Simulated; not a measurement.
# Nb2As: one candidate structure, part 2 of 4

Aim: relax Nb2As from this start, Cu2Sb type (P4/nmm, No. 129), and see where it ends.

DFT PBE, scalar-relativistic, plane waves, PAW.

**3. Coarse relaxation**

Input file input.yaml:

```yaml
crystal:
  lattice:
    - [3.993554323, 0.0, 0.0]
    - [0.0, 3.993554323, 0.0]
    - [0.0, 0.0, 6.0933715886]
  atoms:
    - { symbol: Nb, position: [0.0, 0.0, 0.0] }
    - { symbol: Nb, position: [0.5, 0.5, 0.0] }
    - { symbol: Nb, position: [0.0, 0.5, 0.27] }
    - { symbol: Nb, position: [0.5, 0.0, 0.73] }
    - { symbol: As, position: [0.0, 0.5, 0.7] }
    - { symbol: As, position: [0.5, 0.0, 0.3] }
basis:
  ecutwfc: 420
kpoints:
  mp_grid: { grid: [4, 4, 4] }
hamiltonian:
  xc: pbe
scf:
  occupations: { method: gaussian, width: 0.1 }
  lower_state_search: "off"
output:
  forces: true
  stress: true
  eigenvalues: true
relax:
  adjacent_minimum: "off"
  f_tol: 0.04
  max_steps: 70
  cell: { stress_tol: 0.4 }
```

The run is started by

```console
> dft run input.yaml --threads 1 --pin off --max-ram 2560MiB --backend cpu --events-out ev --progress --plain --runs-dir out
```

The log of the run:

```text
Warning: RAYON_NUM_THREADS=1 ignored (pool sized by the plan → 1); use --threads N
Engine: dft, aarch64-unknown-linux-gnu
Pseudopotentials: kind: paw
Pseudopotential: Nb, paw, valence charge 13, recommended cutoff 420 eV (normal), Nb.paw
Pseudopotential: As, paw, valence charge 15, recommended cutoff 420 eV (normal), As.paw
Functional definition: PBE
  parameter kappa = 0.804
  parameter beta = 0.06672455060314922
  exchange = pbe_x(kappa = kappa, mu = beta*pi^2/3)
  correlation = pbe_c(beta = beta)
Crystal: 6 atoms, lattice volume = 97.180 Å³
Basis set: ecut = 420 eV, 1901 PW (Γ), exchange–correlation on 54×54×90 points (8 copies of the dense FFT grid, shifted against one another)
Bands: 50, of which v1, the nominal top of the filled ones, is band 41 counted from 1 (40 counted from 0)
Symmetry: 16 space group operations
Space group: P4/nmm (ITA 129), of the structure as read, at distance tolerance 4.6e-5 Å
k-points: 18 of 64
Non-local potential: Nb, projectors of the file, l = 0: 3, l = 1: 2, l = 2: 2, l = 3: 1
Non-local potential: As, projectors of the file, l = 0: 2, l = 1: 2, l = 2: 3, l = 3: 1
PAW form: soft (Blöchl's): semilocal exchange-correlation on the pseudo side does not see the compensation charge
PAW one-centre angular grid: Nb, 590 points (default); XC on 64 Gauss nodes
PAW one-centre angular grid: As, 590 points (default); XC on 64 Gauss nodes
Initial density: superposition of atomic densities (neutral atoms: chi_scale 0, normalization atom), corrected by the library's trained network
Initial wavefunctions: pseudopotential atomic-orbital guess
Functional: x = pbe(κ = 0.804, μ = 0.2195149727645171), c = pbe(β = 0.06672455060314922)
SCF iter   1: F=—  HF=-27919.652970 eV  |F-HF|=—  |Δ(HF+E_count)|=         —  Δρ=7.32e-3  dr2=2.26e-2  ethr=1.77e-3  ⟨swp⟩=5.5  Hψ=3303  notcnv=0
preconditioner: auto → Kerker (q_TF=auto, 2.652 Å⁻¹)  [metal: Δε(μ)=0.042 eV  Ē_g=6.198 eV  σ=0.100 eV  W_gap=0.23  n_scr=36 (ndim 8)  ℏωp=20.6 eV  f_vac=0.000  D(μ)=6.70/eV (n_scr^D=74)]
SCF iter   2: F=—  HF=-27919.650527 eV  |F-HF|=—  |Δ(HF+E_count)|=   2.44e-3  Δρ=4.19e-3  dr2=8.01e-3  ethr=2.76e-5  ⟨swp⟩=1.3  Hψ=1049  notcnv=0
SCF iter   3: F=—  HF=-27919.650260 eV  |F-HF|=—  |Δ(HF+E_count)|=   2.67e-4  Δρ=4.37e-4  dr2=1.63e-4  ethr=9.77e-6  ⟨swp⟩=2.9  Hψ=1570  notcnv=0
SCF iter   4: F=—  HF=-27919.650200 eV  |F-HF|=—  |Δ(HF+E_count)|=   5.98e-5  Δρ=2.18e-4  dr2=4.85e-5  ethr=1.99e-7  ⟨swp⟩=2.0  Hψ=1487  notcnv=0
SCF iter   5: F=—  HF=-27919.650189 eV  |F-HF|=—  |Δ(HF+E_count)|=   1.10e-5  Δρ=1.11e-4  dr2=1.51e-5  ethr=5.92e-8  ⟨swp⟩=2.0  Hψ=1132  notcnv=0
SCF iter   6: F=—  HF=-27919.650186 eV  |F-HF|=—  |Δ(HF+E_count)|=   3.25e-6  Δρ=3.54e-5  dr2=2.13e-6  ethr=1.84e-8  ⟨swp⟩=2.0  Hψ=1452  notcnv=0
SCF iter   7: F=-27919.650186 eV  HF=-27919.650186 eV  |F-HF|=1.61e-8  |Δ(HF+E_count)|=   1.17e-8  Δρ=5.99e-6  dr2=7.06e-8  ethr=1.22e-10  ⟨swp⟩=7.3  Hψ=3888  notcnv=0
SCF 1 converged in 7 iterations: F = -27919.650186 eV  dr2 = 7.06e-8
relax step   1: F+E_penalty+E_count = -27919.65018576 eV  Δ(F+E_penalty+E_count) = +0.000e0 eV  max|allowed force component| = 5.194e0 eV/Å  Δτ_max = 0.0000 Å  P = +36.135 GPa  Ω = 97.180 Å³  (7 SCF iters, dr2 threshold 1.00e-7 eV, accepted)
Crystal: 6 atoms, lattice volume = 109.375 Å³
Basis set: ecut = 420 eV, 2165 PW (Γ), exchange–correlation on 54×54×90 points (8 copies of the dense FFT grid, shifted against one another)
Initial density: handed on by an earlier stage of this run
Initial wavefunctions: those handed on with the density
SCF iter   1: F=—  HF=-27923.008367 eV  |F-HF|=—  |Δ(HF+E_count)|=         —  Δρ=3.82e-2  dr2=7.26e0  ethr=3.10e-3  ⟨swp⟩=8.6  Hψ=3474  notcnv=0
preconditioner: auto → Kerker (q_TF=auto, 2.600 Å⁻¹)  [metal: Δε(μ)=0.023 eV  Ē_g=5.754 eV  σ=0.100 eV  W_gap=0.13  n_scr=36 (ndim 8)  ℏωp=19.4 eV  f_vac=0.000  D(μ)=7.83/eV (n_scr^D=90)]
SCF iter   2: F=—  HF=-27922.507054 eV  |F-HF|=—  |Δ(HF+E_count)|=   5.01e-1  Δρ=2.08e-2  dr2=2.36e0  ethr=3.10e-3  ⟨swp⟩=2.0  Hψ=1129  notcnv=0  defer=36
SCF iter   3: F=—  HF=-27922.261121 eV  |F-HF|=—  |Δ(HF+E_count)|=   2.46e-1  Δρ=3.79e-3  dr2=3.09e-2  ethr=2.87e-3  ⟨swp⟩=2.3  Hψ=1209  notcnv=0  defer=38
SCF iter   4: F=—  HF=-27922.256005 eV  |F-HF|=—  |Δ(HF+E_count)|=   5.12e-3  Δρ=1.20e-3  dr2=6.08e-3  ethr=3.76e-5  ⟨swp⟩=2.4  Hψ=1734  notcnv=0  defer=41
SCF iter   5: F=—  HF=-27922.255564 eV  |F-HF|=—  |Δ(HF+E_count)|=   4.41e-4  Δρ=5.78e-4  dr2=6.15e-4  ethr=7.41e-6  ⟨swp⟩=2.0  Hψ=1521  notcnv=0  defer=41
SCF iter   6: F=—  HF=-27922.255051 eV  |F-HF|=—  |Δ(HF+E_count)|=   5.13e-4  Δρ=2.76e-4  dr2=1.37e-4  ethr=7.50e-7  ⟨swp⟩=2.0  Hψ=1486  notcnv=0  defer=41
SCF iter   7: F=—  HF=-27922.255066 eV  |F-HF|=—  |Δ(HF+E_count)|=   1.50e-5  Δρ=7.67e-5  dr2=5.71e-6  ethr=1.67e-7  ⟨swp⟩=2.0  Hψ=1091  notcnv=0  defer=41
SCF iter   8: F=-27922.255068 eV  HF=-27922.255068 eV  |F-HF|=1.15e-7  |Δ(HF+E_count)|=   1.98e-6  Δρ=1.67e-5  dr2=3.36e-7  ethr=7.32e-10  ⟨swp⟩=10.4  Hψ=4222  notcnv=0
SCF 2 converged in 8 iterations: F = -27922.255068 eV  dr2 = 3.36e-7
relax step   2: F+E_penalty+E_count = -27922.25506770 eV  Δ(F+E_penalty+E_count) = -2.605e0 eV  max|allowed force component| = 1.412e0 eV/Å  Δτ_max = 0.1789 Å  P = +3.019 GPa  Ω = 109.375 Å³  energy of the carried Pulay correction = -2.724e-3 eV  (8 SCF iters, dr2 threshold 6.00e-7 eV, accepted)
Crystal: 6 atoms, lattice volume = 109.572 Å³
Basis set: ecut = 420 eV, 2135 PW (Γ), exchange–correlation on 54×54×90 points (8 copies of the dense FFT grid, shifted against one another)
iter 1 solved again at ethr=1.67e-3 eV; its pass at ethr=3.10e-3 eV (dr2=1.37e0 eV) is discarded
SCF iter   1: F=—  HF=-27923.247811 eV  |F-HF|=—  |Δ(HF+E_count)|=         —  Δρ=2.04e-2  dr2=1.38e0  ethr=1.67e-3  ⟨swp⟩=1.0  Hψ=4904  notcnv=0
preconditioner: auto → Kerker (q_TF=auto, 2.600 Å⁻¹)  [metal: Δε(μ)=0.048 eV  Ē_g=5.691 eV  σ=0.100 eV  W_gap=0.26  n_scr=36 (ndim 8)  ℏωp=19.4 eV  f_vac=0.000  D(μ)=4.63/eV (n_scr^D=36)]
SCF iter   2: F=—  HF=-27923.174178 eV  |F-HF|=—  |Δ(HF+E_count)|=   7.36e-2  Δρ=1.20e-2  dr2=4.98e-1  ethr=1.67e-3  ⟨swp⟩=1.0  Hψ=900  notcnv=0
SCF iter   3: F=—  HF=-27923.130362 eV  |F-HF|=—  |Δ(HF+E_count)|=   4.38e-2  Δρ=1.82e-3  dr2=1.09e-2  ethr=6.07e-4  ⟨swp⟩=2.2  Hψ=1242  notcnv=0
SCF iter   4: F=—  HF=-27923.128430 eV  |F-HF|=—  |Δ(HF+E_count)|=   1.93e-3  Δρ=9.22e-4  dr2=2.31e-3  ethr=1.33e-5  ⟨swp⟩=2.1  Hψ=1605  notcnv=0  defer=1
SCF iter   5: F=—  HF=-27923.127240 eV  |F-HF|=—  |Δ(HF+E_count)|=   1.19e-3  Δρ=4.63e-4  dr2=3.13e-4  ethr=2.82e-6  ⟨swp⟩=2.0  Hψ=1526  notcnv=0  defer=1
SCF iter   6: F=—  HF=-27923.127216 eV  |F-HF|=—  |Δ(HF+E_count)|=   2.39e-5  Δρ=1.10e-4  dr2=2.10e-5  ethr=3.82e-7  ⟨swp⟩=2.0  Hψ=1531  notcnv=0  defer=1
SCF iter   7: F=—  HF=-27923.127213 eV  |F-HF|=—  |Δ(HF+E_count)|=   2.90e-6  Δρ=3.06e-5  dr2=9.88e-7  ethr=2.56e-8  ⟨swp⟩=2.0  Hψ=1574  notcnv=0  defer=1
SCF iter   8: F=-27923.127213 eV  HF=-27923.127213 eV  |F-HF|=7.62e-9  |Δ(HF+E_count)|=   2.02e-7  Δρ=6.16e-6  dr2=3.89e-8  ethr=7.32e-10  ⟨swp⟩=7.7  Hψ=3950  notcnv=0
SCF 3 converged in 8 iterations: F = -27923.127213 eV  dr2 = 3.89e-8
relax step   3: F+E_penalty+E_count = -27923.12721321 eV  Δ(F+E_penalty+E_count) = -8.721e-1 eV  max|allowed force component| = 6.517e-1 eV/Å  Δτ_max = 0.1394 Å  P = -3.308 GPa  Ω = 109.572 Å³  energy of the carried Pulay correction = -2.765e-3 eV  (8 SCF iters, dr2 threshold 6.00e-7 eV, accepted)
[... from here on, the SCF cycles and remarks between the steps are left out ...]
relax step   4: F+E_penalty+E_count = -27923.78530178 eV  Δ(F+E_penalty+E_count) = -6.581e-1 eV  max|allowed force component| = 3.107e-1 eV/Å  Δτ_max = 0.1477 Å  P = -2.197 GPa  Ω = 105.699 Å³  energy of the carried Pulay correction = -1.937e-3 eV  (8 SCF iters, dr2 threshold 6.00e-7 eV, accepted)
relax step   5: F+E_penalty+E_count = -27923.88621828 eV  Δ(F+E_penalty+E_count) = -1.009e-1 eV  max|allowed force component| = 1.772e-1 eV/Å  Δτ_max = 0.0088 Å  P = -0.962 GPa  Ω = 104.395 Å³  energy of the carried Pulay correction = -1.651e-3 eV  (6 SCF iters, dr2 threshold 6.00e-7 eV, accepted)
relax step   6: F+E_penalty+E_count = -27923.89266417 eV  Δ(F+E_penalty+E_count) = -6.446e-3 eV  max|allowed force component| = 9.714e-2 eV/Å  Δτ_max = 0.0264 Å  P = +0.453 GPa  Ω = 103.349 Å³  energy of the carried Pulay correction = -1.419e-3 eV  (7 SCF iters, dr2 threshold 6.00e-7 eV, accepted)
relax step   7: F+E_penalty+E_count = -27923.89424874 eV  Δ(F+E_penalty+E_count) = -1.585e-3 eV  max|allowed force component| = 5.281e-2 eV/Å  Δτ_max = 0.0109 Å  P = +0.154 GPa  Ω = 103.517 Å³  energy of the carried Pulay correction = -1.457e-3 eV  (7 SCF iters, dr2 threshold 6.00e-7 eV, accepted)
relax step   8: F+E_penalty+E_count = -27923.89449750 eV  Δ(F+E_penalty+E_count) = -2.488e-4 eV  max|allowed force component| = 1.165e-2 eV/Å  Δτ_max = 0.0040 Å  P = -0.062 GPa  Ω = 103.647 Å³  energy of the carried Pulay correction = -1.486e-3 eV  (6 SCF iters, dr2 threshold 1.74e-7 eV, accepted)
relax step   9: F+E_penalty+E_count = -27923.91105748 eV  Δ(F+E_penalty+E_count) = -1.656e-2 eV  max|allowed force component| = 9.669e-3 eV/Å  Δτ_max = 0.0000 Å  P = +0.200 GPa  Ω = 103.647 Å³  stress off target by 6.62e-1 GPa  SCF on the basis re-selected at this cell (its energy is not comparable with the rows above)  (6 SCF iters)
relax step  10: F+E_penalty+E_count = -27923.91166424 eV  Δ(F+E_penalty+E_count) = -6.068e-4 eV  max|allowed force component| = 3.358e-3 eV/Å  Δτ_max = 0.0012 Å  P = +0.013 GPa  Ω = 103.717 Å³  energy of the carried Pulay correction = -1.198e-5 eV  (6 SCF iters, dr2 threshold 6.00e-7 eV, accepted)
Basis set: ecut = 420 eV, 2017 PW (Γ), exchange–correlation on 54×54×100 points (8 copies of the dense FFT grid, shifted against one another)
iter 1 solved again at ethr=1.75e-8 eV; its pass at ethr=3.10e-3 eV (dr2=1.44e-5 eV) is discarded
SCF iter   1: F=—  HF=-27923.911668 eV  |F-HF|=—  |Δ(HF+E_count)|=         —  Δρ=1.15e-5  dr2=9.69e-9  ethr=1.75e-8  ⟨swp⟩=3.1  Hψ=5787  notcnv=0
preconditioner: auto → Kerker (q_TF=auto, 2.624 Å⁻¹)  [metal: Δε(μ)=0.044 eV  Ē_g=5.973 eV  σ=0.100 eV  W_gap=0.25  n_scr=38 (ndim 8)  ℏωp=20.0 eV  f_vac=0.000  D(μ)=8.32/eV (n_scr^D=108)]
SCF iter   2: F=—  HF=-27923.911672 eV  |F-HF|=—  |Δ(HF+E_count)|=   4.83e-6  Δρ=5.95e-6  dr2=3.95e-9  ethr=1.18e-11  ⟨swp⟩=2.0  Hψ=1648  notcnv=0
iter 3 did not close the SCF: its close was put off for the readings that it lacked (scf_convergence_deferred on its scf_iter line)
SCF iter   3: F=-27923.911673 eV  HF=-27923.911673 eV  |F-HF|=1.53e-10  |Δ(HF+E_count)|=   8.38e-8  Δρ=5.39e-7  dr2=2.66e-10  ethr=4.81e-12  ⟨swp⟩=2.8  Hψ=1370  notcnv=0
iter 4 did not close the SCF: its close was put off for the readings that it lacked (scf_convergence_deferred on its scf_iter line)
SCF iter   4: F=-27923.911673 eV  HF=-27923.911673 eV  |F-HF|=1.64e-10  |Δ(HF+E_count)|=  4.37e-11  Δρ=3.26e-7  dr2=5.66e-11  ethr=1.00e-12  ⟨swp⟩=2.3  Hψ=1362  notcnv=0
iter 5 did not close the SCF: its close was put off for the readings that it lacked (scf_convergence_deferred on its scf_iter line)
SCF iter   5: F=-27923.911673 eV  HF=-27923.911673 eV  |F-HF|=7.28e-12  |Δ(HF+E_count)|=  1.96e-10  Δρ=8.61e-8  dr2=1.06e-11  ethr=1.00e-12  ⟨swp⟩=1.0  Hψ=900  notcnv=0
iter 6 did not close the SCF: its close was put off for the readings that it lacked (scf_convergence_deferred on its scf_iter line)
SCF iter   6: F=-27923.911673 eV  HF=-27923.911673 eV  |F-HF|=0.00e0  |Δ(HF+E_count)|=    0.00e0  Δρ=2.21e-8  dr2=1.02e-12  ethr=1.00e-12  ⟨swp⟩=1.0  Hψ=900  notcnv=0
SCF iter   7: F=-27923.911673 eV  HF=-27923.911673 eV  |F-HF|=7.28e-12  |Δ(HF+E_count)|=    0.00e0  Δρ=3.72e-9  dr2=2.05e-14  ethr=1.00e-12  ⟨swp⟩=1.0  Hψ=1872  notcnv=0
SCF 11 converged in 7 iterations: F = -27923.911673 eV  dr2 = 2.05e-14
relax step  11: F+E_penalty+E_count = -27923.91167256 eV  Δ(F+E_penalty+E_count) = -8.325e-6 eV  max|allowed force component| = 3.375e-3 eV/Å  Δτ_max = 0.0000 Å  P = +0.013 GPa  Ω = 103.717 Å³  stress off target by 1.67e-2 GPa  SCF on the basis re-selected at this cell (its energy is not comparable with the rows above)  (7 SCF iters)
basis re-selected at this cell: Δ(F+E_penalty+E_count) = -8.325e-6 eV, ΔP = -0.000 GPa vs the last step (what re-selecting the basis moved, of the pressure what is left beyond the Pulay correction that the steps carried, after the strain that the cell walked since its last selection, with what the two solves' SCF thresholds leave and, on support functions, any second-order correction that the steps lacked; it is no measure of the basis error at this ecutwfc). The dense FFT grid was sized anew with the basis: this SCF ran on 27×27×50 points, the steps before it on 27×27×48, so part of this shift can come from that change (see relax.cell in the input reference). This SCF's stress stands 1.67e-2 GPa from its target on what of the cell is left free (relax.cell.stress_tol is 4.00e-1 GPa) and its largest allowed force component is 3.38e-3 eV/Å (relax.f_tol is 4.00e-2 eV/Å): within both
SCF converged after 7 iterations
Free energy (F): -27923.911673 eV
Harris-Foulkes:  -27923.911673 eV  (|F-HF|=7.28e-12)
Internal energy: -27923.870086 eV  (E = F + TS)
E sigma→0 (E₀):  -27923.890879 eV
Entropy (-TS):   -0.041586 eV (-6.931 meV/atom)
Fermi energy:    17.866056 eV
--- Per-component energies (eV) ---
  E_band       = -581.588629
  E_kinetic    = 1790.535186
  E_local      = -5692.485446  (includes V_loc(G=0)·N_el)
  E_nonlocal   = -857.385834
  E_hartree    = 2581.996422
  E_xc         = -863.027106
  E_vxc        = -1014.168056  (∫ρ·V_xc dr)
  E_paw        = -15968.238419  (= ΣΔE_a)
  E_vpaw       = 27.922630  (= ΣTr[D̂ρ^β])
  E_aug_tail   = 0.000045  (compensation charges beyond the density's cutoff)
  E_ewald      = -8915.264934
  E_smearing   = -0.041586  (= −TS)
  E_closure    = -0.000000  (closes the sum)
  Σ components = -27923.911673   (vs F -27923.911673, Δ=0.00e0)
--- Forces (eV/Å), atoms counted from 1 ---
  atom   1  Nb    -0.00000000    -0.00000000     0.00000000
  atom   2  Nb     0.00000000     0.00000000    -0.00000000
  atom   3  Nb     0.00000000     0.00000000    -0.00337509
  atom   4  Nb    -0.00000000    -0.00000000     0.00337509
  atom   5  As    -0.00000000    -0.00000000    -0.00193234
  atom   6  As     0.00000000     0.00000000     0.00193234
  max |Σ_I F_I| component: 2.78e-17 eV/Å
--- Stress (GPa, compression-positive) ---
        0.016713       0.000000      -0.000000
        0.000000       0.016713      -0.000000
       -0.000000      -0.000000       0.005875
  P = ⅓ Tr σ = 0.0131 GPa (0.131 kbar)
--- Band table (eV; the first three rows and the last of 18) ---
  k-point 0: bands = ["-37.5367", "-37.5110", "-37.2444", "-36.8264", "-18.3677", "-18.3643", "-18.3641", "-18.3636", "-18.3598", "-18.3598", "-18.3572", "-18.3572", "-18.3549", "-18.3533", "-13.8899", "-13.8899", "-13.6907", "-13.6480", "-13.6480", "-13.6067", "-13.6067", "-13.5627", "-13.2003", "-12.9998", "-12.5058", "-12.5058", "4.7697", "5.6331", "11.7038", "12.5767", "13.6688", "13.6688", "14.5047", "14.5191", "14.6426", "15.0542", "15.8442", "15.8442", "16.4482", "16.9815", "16.9815", "17.4422", "17.7988", "18.2338", "19.4809", "19.4809", "19.4825", "19.8358", "20.4640", "20.4640"]
  k-point 1: bands = ["-37.5348", "-37.5129", "-37.2442", "-36.8264", "-18.3678", "-18.3643", "-18.3641", "-18.3634", "-18.3594", "-18.3594", "-18.3576", "-18.3576", "-18.3550", "-18.3532", "-13.8858", "-13.8858", "-13.7195", "-13.6675", "-13.6675", "-13.5912", "-13.5912", "-13.5125", "-13.2224", "-12.9998", "-12.5059", "-12.5059", "4.8953", "5.5105", "11.6338", "12.2595", "13.7628", "13.7628", "14.5251", "14.7745", "14.8021", "15.3911", "15.6734", "15.6734", "16.0928", "16.8934", "16.8934", "17.3644", "17.9342", "18.3191", "19.5593", "19.5593", "19.6892", "19.9311", "19.9311", "20.2051"]
  k-point 2: bands = ["-37.5326", "-37.5153", "-37.2441", "-36.8264", "-18.3680", "-18.3643", "-18.3641", "-18.3633", "-18.3585", "-18.3585", "-18.3585", "-18.3585", "-18.3551", "-18.3531", "-13.8814", "-13.8814", "-13.7391", "-13.6819", "-13.6819", "-13.5812", "-13.5812", "-13.4655", "-13.2504", "-12.9998", "-12.5060", "-12.5060", "5.1709", "5.2372", "11.7199", "11.8369", "13.8766", "13.8766", "14.5311", "15.0855", "15.1538", "15.4630", "15.4630", "15.5440", "15.6446", "16.8779", "16.8779", "17.2981", "18.1886", "18.3929", "19.1733", "19.1733", "19.9610", "20.3717", "20.3717", "20.5637"]
  k-point 17: bands = ["-37.5157", "-37.5157", "-37.0332", "-37.0332", "-18.3667", "-18.3667", "-18.3631", "-18.3631", "-18.3614", "-18.3614", "-18.3566", "-18.3566", "-18.3492", "-18.3492", "-14.1385", "-14.1385", "-13.7946", "-13.7946", "-13.6485", "-13.6485", "-13.4699", "-13.4699", "-13.1545", "-13.1545", "-12.3555", "-12.3555", "5.9414", "5.9414", "12.3887", "12.3887", "13.4227", "13.4227", "13.6089", "13.6089", "15.4761", "15.4761", "15.6680", "15.6680", "15.6702", "15.6702", "18.9230", "18.9230", "19.1497", "19.1497", "19.1827", "19.1827", "20.4240", "20.4240", "20.7454", "20.7454"]
--- Relaxed structure (9 steps of the walk, 9 accepted, 2 SCFs on fresh bases) ---
  F+E_penalty+E_count = -27923.91167256 eV   max|allowed force component| = 3.375e-3 eV/Å   (the final SCF, on the basis selected at the relaxed cell)
  cell:  # Å, volume = 103.7172 Å³
    - [3.79689699081664, -2.5151142543038872e-85, -9.723813053505392e-34]
    - [6.691669061612748e-34, 3.7968969908166406, -1.7774745944908861e-34]
    - [-2.5046774079000323e-33, -2.7120735859661105e-34, 7.19437411551111]
  atoms:
    - { symbol: Nb, position: [-5.2218102476293304e-33, 4.960743368823402e-35, 1.8979349946120438e-19] }
    - { symbol: Nb, position: [0.5, 0.49999999999999994, 1.8979349946120419e-19] }
    - { symbol: Nb, position: [2.8405875048643687e-33, 0.49999999999999994, 0.34919336061108325] }
    - { symbol: Nb, position: [0.5, -7.999983609975968e-35, 0.6508066393889167] }
    - { symbol: As, position: [2.4174861071398864e-33, 0.49999999999999994, 0.7193832188123248] }
    - { symbol: As, position: [0.5, 2.5494453262560773e-35, 0.2806167811876752] }
```

Wall time 74 s (1 thread of Arm Neoverse V1, shared host); peak memory 0.4 GiB.

The steps of the relaxation:

```csv
step,energy from step 1 (eV/cell),largest force component (eV/Å),pressure (GPa),volume (Å³)
1,0.0000,5.1939,36.14,97.18
2,-2.6049,1.4124,3.02,109.37
3,-3.4770,0.6517,-3.31,109.57
4,-4.1351,0.3107,-2.20,105.70
5,-4.2360,0.1772,-0.96,104.40
6,-4.2425,0.0971,0.45,103.35
7,-4.2441,0.0528,0.15,103.52
8,-4.2443,0.0116,-0.06,103.65
9,-4.2609,0.0097,0.20,103.65
10,-4.2615,0.0034,0.01,103.72
11,-4.2615,0.0034,0.01,103.72
```

Step 1 is the start. Steps 9, 11 each repeat the geometry before them on a plane-wave basis chosen anew, so the energy can jump there without any move.

|  | before | after | change |
| --- | --- | --- | --- |
| a (Å) | 3.994 | 3.797 | -4.9 % |
| b (Å) | 3.994 | 3.797 | -4.9 % |
| c (Å) | 6.093 | 7.194 | +18.1 % |
| volume (Å³/atom) | 16.20 | 17.29 | +6.7 % |
| shortest distance (Å) | 2.587 | 2.663 | +2.9 % |
| space group (0.01 Å) | P4/nmm | P4/nmm | same |

Forces and stress were held to the start's 16 operations: a distortion of lower symmetry was not tested.

(Part 2 of 4 ends here.)
